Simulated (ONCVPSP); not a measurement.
**An ONCV potential for copper, from input to tests**

Aim: build the potential from the settings below, then test how well it stands in for the atom: other configurations, scattering, ghost states and the plane-wave cutoff that it needs.

The numbers are computed with ONCVPSP 4.0.1 (PBE, scalar-relativistic, spin-unpolarised reference atom).

### 1 The design

Typed settings, in words:

| Item | Value |
| --- | --- |
| element | copper (Cu, Z = 29) |
| type | optimised norm-conserving Vanderbilt (ONCV) |
| frozen core | [Ne] |
| valence charge | 19 |
| reference configuration | 3s2 3p6 3d10 4s1 |
| partial waves | 3s+4s: rc 1.15 bohr, ncon 3, nbas 7, qcut 13.8 1/bohr, 2 projectors; 3p: rc 0.65 bohr, ncon 4, nbas 7, qcut 10.7 1/bohr, 1 projector; 3d: rc 1.25 bohr, ncon 3, nbas 8, qcut 13 1/bohr, 2 projectors, debl 3.3 Ha |
| local potential | polynomial inside 0.50 bohr (lpopt 5, dvloc0 2 Ha) |
| core correction | polynomial model core, fcfact 0.6 |

The outer shells as boxes (Hund's rule for the drawing; the calculation is spin-unpolarised):

```
[Ne] core
3s [↑↓]
3p [↑↓][↑↓][↑↓]
3d [↑↓][↑↓][↑↓][↑↓][↑↓]
4s [↑ ]
```

### 2 The generation run

File Cu.dat:

```
# ATOM AND REFERENCE CONFIGURATION
# atsym  z   nc   nv     iexc    psfile
  Cu 29.00    3    4        4      upf
#
#   n    l    f
    1    0    2.00
    2    0    2.00
    2    1    6.00
    3    0    2.00
    3    1    6.00
    3    2   10.00
    4    0    1.00
#
# PSEUDOPOTENTIAL AND OPTIMIZATION
# lmax
    2
#
#   l,   rc,      ep,       ncon, nbas, qcut
    0    1.15    0.00    3    7   13.80
    1    0.65    0.00    4    7   10.70
    2    1.25    0.00    3    8   13.00
#
# LOCAL POTENTIAL
# lloc, lpopt,  rc(5),   dvloc0
    4    5    0.50    2.00
#
# VANDERBILT-KLEINMAN-BYLANDER PROJECTORs
# l, nproj, debl
    0    2    0.90
    1    1    1.40
    2    2    3.30
#
# MODEL CORE CHARGE
# icmod, fcfact, rcfact
    1    0.60    0.00
#
# LOG DERIVATIVE ANALYSIS
# epsh1, epsh2, depsh
   -6.00    5.00    0.04
#
# OUTPUT GRID
# rlmax, drl
    6.00    0.01
#
# TEST CONFIGURATIONS
# ncnf
    4
# nvcnf
#   n    l    f
    4
    3    0    2.00
    3    1    6.00
    3    2   10.00
    4    0    0.00
#
    4
    3    0    2.00
    3    1    6.00
    3    2    9.00
    4    0    0.00
#
    4
    3    0    2.00
    3    1    6.00
    3    2    8.00
    4    0    0.00
#
    4
    3    0    2.00
    3    1    6.00
    3    2    9.00
    4    0    1.00
#
```

Run with:

```sh
$ oncvpsp.x < Cu.dat > Cu.out
```

The output, Cu.out (without the consistency checks and plot data):

```text
ONCVPSP  (Optimized Norm-Conservinng Vanderbilt PSeudopotential)
scalar-relativistic version 4.0.1

#   n    l    f        energy (Ha)
    1    0    2.00    -3.2527452E+02
    2    0    2.00    -3.9045224E+01
    2    1    6.00    -3.3698282E+01
    3    0    2.00    -4.2152924E+00
    3    1    6.00    -2.6512387E+00
    3    2   10.00    -1.8516466E-01
    4    0    1.00    -1.6941097E-01

Reference configufation results
  iterations    31
  all-electron total energy (Ha)   -1.65484922D+03

Begin loop to  construct optimized pseudo wave functions
and semi-local pseudopoentials for all angular momenta

Calculating optimized projector #   1

 for l=   0

    Fraction of norm inside rc  0.932761
    Optimizing pswf for qcut=  13.79 a_B^-1,  ecut=  95.14 Ha
    Residual kinetic energy error=  1.30D-08 Ha

    Energy error per electron        Cutoff
         Ha          eV             Ha
         0.01000     0.27211       44.23
         0.00100     0.02721       57.39
         0.00010     0.00272       68.16
         0.00001     0.00027       76.90

Calculating optimized projector #   2

 for l=   0

    Fraction of norm inside rc  0.027477
    Optimizing pswf for qcut=  13.79 a_B^-1,  ecut=  95.14 Ha
    Residual kinetic energy error=  2.17D-09 Ha

    Energy error per electron        Cutoff
         Ha          eV             Ha
         0.01000     0.27211       25.22
         0.00100     0.02721       44.38
         0.00010     0.00272       58.09
         0.00001     0.00027       69.17

Calculating optimized projector #   1

 for l=   1

    Fraction of norm inside rc  0.414618
    Optimizing pswf for qcut=  10.73 a_B^-1,  ecut=  57.56 Ha
    Residual kinetic energy error=  6.11D-03 Ha

    Energy error per electron        Cutoff
         Ha          eV             Ha
         0.01000     0.27211       35.63
         0.00100     0.02721      180.29
         0.00010     0.00272      320.93
         0.00001     0.00027      368.47

   Wellstate for l =  2  n =  5
     eigenvalue =   3.1148
     asymptotic potential =   3.6148
     half-point radius =  2.8235

Calculating optimized projector #   1

 for l=   2

    Fraction of norm inside rc  0.727736
    Optimizing pswf for qcut=  12.99 a_B^-1,  ecut=  84.34 Ha
    Residual kinetic energy error=  1.27D-05 Ha

    Energy error per electron        Cutoff
         Ha          eV             Ha
         0.01000     0.27211       53.98
         0.00100     0.02721       63.89
         0.00010     0.00272       72.42
         0.00001     0.00027      143.97

Calculating optimized projector #   2

 for l=   2

    Fraction of norm inside rc  0.085628
    Optimizing pswf for qcut=  12.99 a_B^-1,  ecut=  84.34 Ha
    Residual kinetic energy error=  3.11D-06 Ha

    Energy error per electron        Cutoff
         Ha          eV             Ha
         0.01000     0.27211       53.56
         0.00100     0.02721       65.08
         0.00010     0.00272       73.71
         0.00001     0.00027       80.81

Construct Vanderbilt / Kleinmman-Bylander projectors

B matrix Hermiticity error, ll=   0
   1   2    4.2285E-04

  Orthonormal projector coefficients  3.4403E+01  3.3679E+00

B matrix Hermiticity error, ll=   2
   1   2   -3.5629E-04

  Orthonormal projector coefficients -9.0396E+00 -4.7965E+00

Model core correction analysis
  based on d2Exc/dn_idn_j

d2excae - all-electron derivatives

   -4.321256D-02   -3.982991D-02   -2.679052D-02   -1.103214D-03
   -3.988720D-02   -3.800480D-02   -2.596134D-02   -9.978541D-04
   -2.708109D-02   -2.624148D-02   -2.077690D-02   -6.951456D-04
   -1.310339D-03   -1.253339D-03   -9.781984D-04   -6.678954D-05

d2excps - pseudofunction derivatives with no core correction

   -4.537702D-02   -4.129903D-02   -2.862188D-02   -1.335835D-03
   -4.135651D-02   -3.899544D-02   -2.805303D-02   -1.135014D-03
   -2.891232D-02   -2.833312D-02   -2.182489D-02   -6.884529D-04
   -1.542745D-03   -1.390514D-03   -9.714410D-04   -7.872449D-05

rms 2nd derivative error    1.291440E-03

Polynomial model core charge

d2excps - pseudofunction derivatives with core correction

   -3.976462D-02   -3.819141D-02   -2.797594D-02   -1.032339D-03
   -3.824854D-02   -3.706084D-02   -2.759675D-02   -9.660547D-04
   -2.826617D-02   -2.787681D-02   -2.171805D-02   -6.505986D-04
   -1.239357D-03   -1.221541D-03   -9.335825D-04   -6.255085D-05

rms 2nd derivative error    1.304067E-03

Pseudoatom total energy -193.691076

Diagnostic tests using Vanderbilt-Kleinman-Bylander pseudopotentials
  1 or more projectors used as specified by nproj input data

   l    rcore       rmatch      e in        delta e   norm test  slope test

   0   1.1508592   1.1858018  -4.2152924   0.0000032   1.0002256   1.0002128
   0   1.1508592   1.1858018  -0.1694110   0.0000065   1.0000626   1.0000492

   1   0.6519496   0.6717442  -2.6512387  -0.0000951   1.0000042   1.0001857

   2   1.2513936   1.2893886  -0.1851647  -0.0000230   1.0001056   1.0000828
   2   1.2513936   1.2893886   3.1148353  -0.0000089   1.0003067   1.0003067

 Testing for bound ghosts
   n   l    E NL Schr. Eq   E Basis Diag.   E Cutoff

   1   0       -4.215289       -4.215273    143.34
   2   0       -0.169404        0.076648    143.34

   2   1       -2.651334       -2.617424    360.41

   3   2       -0.185188       -0.177257    219.99

 Testing for highly-localized positive-energy ghosts
       l    <radius>/rc     E Basis Diag.   E Cutoff

       0        0.838402       13.324098    143.34  WARNING - GHOST(+)

Test configuration 0

   n   l     f        eae           eps        diff
   1   0  2.0000 -325.27451999
   2   0  2.0000  -39.04522397
   2   1  6.0000  -33.69828223
   3   0  2.0000   -4.21529237   -4.21528915    3.22D-06
   3   1  6.0000   -2.65123870   -2.65133384   -9.51D-05
   3   2 10.0000   -0.18516466   -0.18518763   -2.30D-05
   4   0  1.0000   -0.16941097   -0.16940443    6.54D-06

    Total energies and differences
      AE_ref= -1.65484922D+03  AE_tst= -1.65484922D+03  dif=  0.00D+00
      PS_ref= -1.93691076D+02  PS_tst= -1.93691076D+02  dif= -4.21D-12
      PSP excitation error=  4.21D-12

Test configuration 1

   n   l     f        eae           eps        diff
   1   0  2.0000 -325.59186900
   2   0  2.0000  -39.35290449
   2   1  6.0000  -34.00678728
   3   0  2.0000   -4.53200588   -4.53157330    4.33D-04
   3   1  6.0000   -2.96913099   -2.96868591    4.45D-04
   3   2 10.0000   -0.50194273   -0.50206697   -1.24D-04

    Total energies and differences
      AE_ref= -1.65484922D+03  AE_tst= -1.65454971D+03  dif=  3.00D-01
      PS_ref= -1.93691076D+02  PS_tst= -1.93391700D+02  dif=  2.99D-01
      PSP excitation error=  1.37D-04

Test configuration 2

   n   l     f        eae           eps        diff
   1   0  2.0000 -326.21755518
   2   0  2.0000  -39.99094519
   2   1  6.0000  -34.64342349
   3   0  2.0000   -5.15541721   -5.15530044    1.17D-04
   3   1  6.0000   -3.58743895   -3.58749708   -5.81D-05
   3   2  9.0000   -1.08881248   -1.08860913    2.03D-04

    Total energies and differences
      AE_ref= -1.65484922D+03  AE_tst= -1.65376575D+03  dif=  1.08D+00
      PS_ref= -1.93691076D+02  PS_tst= -1.92607614D+02  dif=  1.08D+00
      PSP excitation error=  6.66D-06

Test configuration 3

psatom: WARNING lschvkbb convergence error n,l,iter=   3   2   3
ea(ii),et,emin,emax -1.851876E-01 -2.037064E-01 -2.037064E-01 -2.037064E-01
run_config: WARNING for fully non-local PS atom, stg. 1
 WARNING no output for configuration 4

Test configuration 4

   n   l     f        eae           eps        diff
   1   0  2.0000 -325.81263456
   2   0  2.0000  -39.59730067
   2   1  6.0000  -34.24885343
   3   0  2.0000   -4.75494132   -4.75481634    1.25D-04
   3   1  6.0000   -3.18662909   -3.18686271   -2.34D-04
   3   2  9.0000   -0.69298089   -0.69239920    5.82D-04
   4   0  1.0000   -0.49961358   -0.49980191   -1.88D-04

    Total energies and differences
      AE_ref= -1.65484922D+03  AE_tst= -1.65442365D+03  dif=  4.26D-01
      PS_ref= -1.93691076D+02  PS_tst= -1.93265722D+02  dif=  4.25D-01
      PSP excitation error=  2.16D-04
```

Wall time 3 s (1 thread of Intel Xeon Platinum 8488C, shared host).

Partial waves on a coarse radial grid (AE all-electron, PS pseudo):

```
r (bohr)    3s AE   3s PS   3d AE   3d PS
   0.062   0.0762  0.1170  0.0341  0.0045
   0.125  -0.6015  0.2467  0.1650  0.0352
   0.188  -0.6583  0.3940  0.3486  0.1106
   0.250  -0.2973  0.5563  0.5311  0.2339
   0.312   0.1908  0.7283  0.6874  0.3976
   0.375   0.6440  0.8994  0.8094  0.5849
   0.438   0.9839  1.0509  0.8941  0.7674
   0.500   1.1950  1.1660  0.9444  0.9185
   0.562   1.3002  1.2378  0.9681  1.0248
   0.625   1.3226  1.2629  0.9709  1.0802
   0.688   1.2854  1.2426  0.9583  1.0863
   0.750   1.2115  1.1861  0.9355  1.0552
   0.812   1.1165  1.1040  0.9059  1.0015
   0.875   1.0098  1.0050  0.8716  0.9373
   0.938   0.9012  0.8997  0.8349  0.8737
   1.000   0.7975  0.7972  0.7979  0.8173
   1.062   0.7000  0.6999  0.7609  0.7686
   1.125   0.6091  0.6089  0.7240  0.7260
   1.188   0.5271  0.5270  0.6882  0.6884
   1.250   0.4551  0.4550  0.6543  0.6542
   1.312   0.3915  0.3914  0.6218  0.6217
   1.375   0.3349  0.3349  0.5904  0.5903
   1.438   0.2858  0.2857  0.5606  0.5605
   1.500   0.2439  0.2438  0.5328  0.5327
   1.562   0.2077  0.2077  0.5064  0.5064
   1.625   0.1762  0.1761  0.4812  0.4811
```

Densities times 4π (e/bohr³); a dash where the program caps the true core:

```
r (bohr)  pseudo valence  true core  model core
   0.062            8.81          –       775.3
   0.188           24.94          –       538.7
   0.312           52.54        152       146.5
   0.438           74.03      16.84       16.84
   0.562           71.51      1.783       1.783
   0.688            50.4     0.1771      0.1771
   0.812           29.81    0.01813     0.01813
   0.938           16.32   0.001805    0.001805
   1.062           9.153  0.0001897   0.0001897
   1.188           5.335   1.95e-05    1.95e-05
   1.312           3.278  2.128e-06   2.128e-06
   1.438           2.082  2.384e-07   2.384e-07
   1.562           1.386          0           0
```

### 3 The configuration tests of the same run

1 test gave no usable energy difference (3s2 3p6 3d8 4s0).

Energies count from the reference configuration 3s2 3p6 3d10 4s1; the error is all-electron less pseudo.

```csv
valence configuration,charge,ΔE all-electron (eV),error AE − PS (meV)
3s2 3p6 3d10 4s0,+1,8.150,+3.7
3s2 3p6 3d9 4s0,+2,29.483,+0.2
3s2 3p6 3d9 4s1,+1,11.580,+5.9
```

### 4 Logarithmic derivatives

Taken from the files of the generation run. The phase is arctan(r·R′/R) of the radial function R, unwrapped, with energies in Ha. A pole is an energy at which the radial function vanishes at the test radius. The pseudo phase is shifted by a multiple of π to meet the all-electron one at the reference energy. Levels narrower than the energy grid can be missing from the poles. The last column is the largest difference on the grid between −0.5 and +0.5 Ha.

| channel | radius (bohr) | reference (Ha) | poles AE | poles PS | window around the reference with phases within 0.05 rad (Ha) | largest difference near zero (rad) |
| --- | --- | --- | --- | --- | --- | --- |
| s | 1.16 | -0.17 | -3.31 | -3.31 | the whole range | 0.000 |
| p | 0.66 | -2.65 | none | none | the whole range | 0.004 |
| d | 1.27 | -0.19 | 0.75 | 0.75 | the whole range | 0.000 |

Phases (rad) along the scan:

```
E (Ha)    p AE    p PS    s AE    s PS
 -5.96  -0.187  -0.199   0.721   0.721
 -5.40  -0.331  -0.339   0.148   0.148
 -4.84  -0.468  -0.473  -0.783  -0.783
 -4.28  -0.594  -0.597  -1.273  -1.273
 -3.72  -0.708  -0.709  -1.482  -1.482
 -3.16  -0.808  -0.808  -1.596  -1.596
 -2.60  -0.895  -0.895  -1.673  -1.673
 -2.04  -0.971  -0.971  -1.734  -1.734
 -1.48  -1.037  -1.037  -1.790  -1.790
 -0.92  -1.094  -1.096  -1.845  -1.845
 -0.36  -1.145  -1.147  -1.905  -1.905
  0.20  -1.189  -1.192  -1.977  -1.977
  0.76  -1.228  -1.232  -2.067  -2.067
  1.32  -1.263  -1.269  -2.190  -2.190
  1.88  -1.294  -1.301  -2.366  -2.366
  2.44  -1.322  -1.331  -2.629  -2.630
  3.00  -1.348  -1.358  -3.001  -3.003
  3.56  -1.371  -1.383  -3.424  -3.428
  4.12  -1.392  -1.406  -3.780  -3.785
  4.68  -1.412  -1.427  -4.026  -4.031
```

### 5 Convergence and ghost test

Read off the output, the cutoffs (Ha) at which the residual kinetic energy of the hardest occupied pseudo-wave falls to 1 and 0.1 mHa per electron: 180 Ha and 321 Ha.

The program's own ghost test: no bound ghost flagged; GHOST(+) flagged for s at 362.6 eV.

Cutoff (Ha) at which the first wave of each channel reaches a given error (Ha per electron):

```
  error     s      p      d
1.0e-02  44.2   35.6   54.0
3.2e-03  50.9   75.6   59.2
1.0e-03  57.4  180.3   63.9
3.2e-04  63.0  286.9   68.0
1.0e-04  68.2  320.9   72.4
3.2e-05  72.5  345.6   76.8
1.0e-05  76.9  368.5  144.0
```

### 6 What came out

```
                                                quantity                                            value
  cutoffs for 1 and 0.1 mHa per electron, occupied waves                                180 Ha and 321 Ha
                                            bound ghosts                                       none found
                                          GHOST(+) flags                                      s at 363 eV
                            largest test error (AE − PS)  +5.9 meV, for 3s2 3p6 3d9 4s1 (1 test unsolved)
largest phase difference near zero energy, channels read                                        0.004 rad
 rms error of d²Exc/dn², without and with the model core                                1.29 and 1.30 mHa
```

The worst unpolarised test, 3s2 3p6 3d9 4s1, is off by 5.9 meV on 11.6 eV; by total energies transferability rates as good where solved. Of the tests 1 gave no usable energy difference, which is a warning in itself. The potential is very hard: the looser tolerance needs 180 Ha. At the looser tolerance the 3p wave is the slowest; 3d needs 64 Ha. No bound ghost shows below the valence levels. Near zero energy the phases of the channels with partial waves agree within 0.004 rad. The program also flags highly localised states, GHOST(+) (s). All of this concerns the isolated atom, not yet a solid.
